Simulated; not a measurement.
# Y2Mo2C: a trial structure relaxed, part 3 of 3

Aim: relax Y2Mo2C from this start, ThCr2Si2 type (I4/mmm, No. 139), and see where it ends.

DFT PBE, scalar-relativistic, plane waves, PAW. The steps go on from the part before.

## 6. Results

What follows sums up all 3 parts. Changes of volume or cell count from the first structure of part 1.

Formation energies count from the elements, computed with the same settings in runs not shown here.

```
                          quantity                                                                       value
               cell (conventional)  a = 4.529 Å, b = 4.529 Å, c = 11.968 Å, α = 90.00°, β = 90.00°, γ = 90.00°
                       space group                                                            I4/mmm (No. 139)
                            volume                                                               24.55 Å³/atom
                   gap on the mesh                                                                none (metal)
formation energy from the elements                                                              +2.331 eV/atom
```

The space group stayed I4/mmm, and from the first guess the volume went from 17.73 to 24.55 Å³/atom. The formation energy of +2.33 eV/atom is positive, so the elements lie lower than this structure; another structure of the compound can lie lower.

Time and hardware: 4 timed runs behind this (inputs of 5 atoms) took 6.2 s to 3.8 min of wall time each, on one thread of Arm Neoverse V1. For example: PBE single point, 6.2 s; PBE cell relaxation (2 runs), 63 s to 3.8 min each. This isn't a like-for-like benchmark. The hosts were shared, and the program was a development build.
